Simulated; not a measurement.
# MgZr2O2: from a guess to a relaxed structure

The task: take a trial cell of MgZr2O2 to zero force and stress.

Method: DFT PBE, scalar-relativistic, plane waves, PAW.

### 1 The structure to begin with

It takes space group P6/mmm (No. 191, hexagonal). Conventional cell: a = 3.560 Å, b = 3.560 Å, c = 7.106 Å, α = 90.00°, β = 90.00°, γ = 120.00°. Mg (site symmetry 6/mmm) is surrounded by 6 O at 2.06 Å. Around Zr (site symmetry 6mm) lie 1 Zr at 2.02 Å. O (site symmetry -6m2) has 3 O at 2.06 Å and 3 Mg at 2.06 Å as nearest neighbours.

Structure file:

```
CELL_PARAMETERS angstrom
3.55956 0.00000 0.00000
-1.77978 3.08267 0.00000
0.00000 0.00000 7.10611
ATOMIC_POSITIONS crystal
Mg 0.00000 0.00000 0.00000
Zr 0.00000 0.00000 0.35754
Zr 0.00000 0.00000 0.64246
O 0.33333 0.66667 0.00000
O 0.66667 0.33333 0.00000
```

The cell is invented: random cell by space group and Wyckoff sites (P6/mmm, No. 191). Its size is a rough estimate.

### 2 The guess as it stands, on a coarse mesh

Contents of input.yaml:

```yaml
crystal:
  lattice:
    - [3.55955786, 0.0, 0.0]
    - [-1.77977893, 3.08266753, 0.0]
    - [0.0, 0.0, 7.10611004]
  atoms:
    - { symbol: Mg, position: [0.0, 0.0, 0.0] }
    - { symbol: Zr, position: [0.0, 0.0, 0.35754273] }
    - { symbol: Zr, position: [0.0, 0.0, 0.64245727] }
    - { symbol: O, position: [0.33333333, 0.66666667, 0.0] }
    - { symbol: O, position: [0.66666667, 0.33333333, 0.0] }
basis:
  ecutwfc: 420
kpoints:
  mp_grid: { grid: [6, 6, 4] }
hamiltonian:
  xc: pbe
scf:
  occupations: { method: gaussian, width: 0.1 }
  lower_state_search: "off"
output:
  forces: true
  stress: true
  eigenvalues: true
```

Started as:

```bash
$ dft run input.yaml --threads 1 --pin off --max-ram 2560MiB --backend cpu --events-out ev --progress --plain --runs-dir out
```

Log, cut to the lines that bear on the results:

```text
[...]
SCF converged after 8 iterations
Free energy (F): -11416.873027 eV
[...]
E sigma→0 (E₀):  -11416.847765 eV
Entropy (-TS):   -0.050524 eV (-10.105 meV/atom)
Fermi energy:    11.193556 eV
[...]
--- Forces (eV/Å), atoms counted from 1 ---
  atom   1  Mg    -0.00000000    -0.00000000     0.00000000
  atom   2  Zr     0.00000000     0.00000000    -5.85498967
  atom   3  Zr    -0.00000000    -0.00000000     5.85498967
  atom   4  O     -0.00000000    -0.00000000    -0.00000000
  atom   5  O      0.00000000     0.00000000     0.00000000
[...]
--- Stress (GPa, compression-positive) ---
       11.880638       0.000000      -0.000000
        0.000000      11.880638       0.000000
       -0.000000       0.000000      42.377038
  P = ⅓ Tr σ = 22.0461 GPa (220.461 kbar)
--- Band table (eV; the first three rows and the last of 21) ---
[...]
```

It took 2.8 s on 1 thread of Arm Neoverse V1, shared host; peak memory 0.34 GiB.

The probe gives pressure 22.0 GPa, largest force 5.85 eV/Å, gap on this mesh none (metal). A cheap, loose relaxation comes first.

(Part 1 of 4 ends here.)
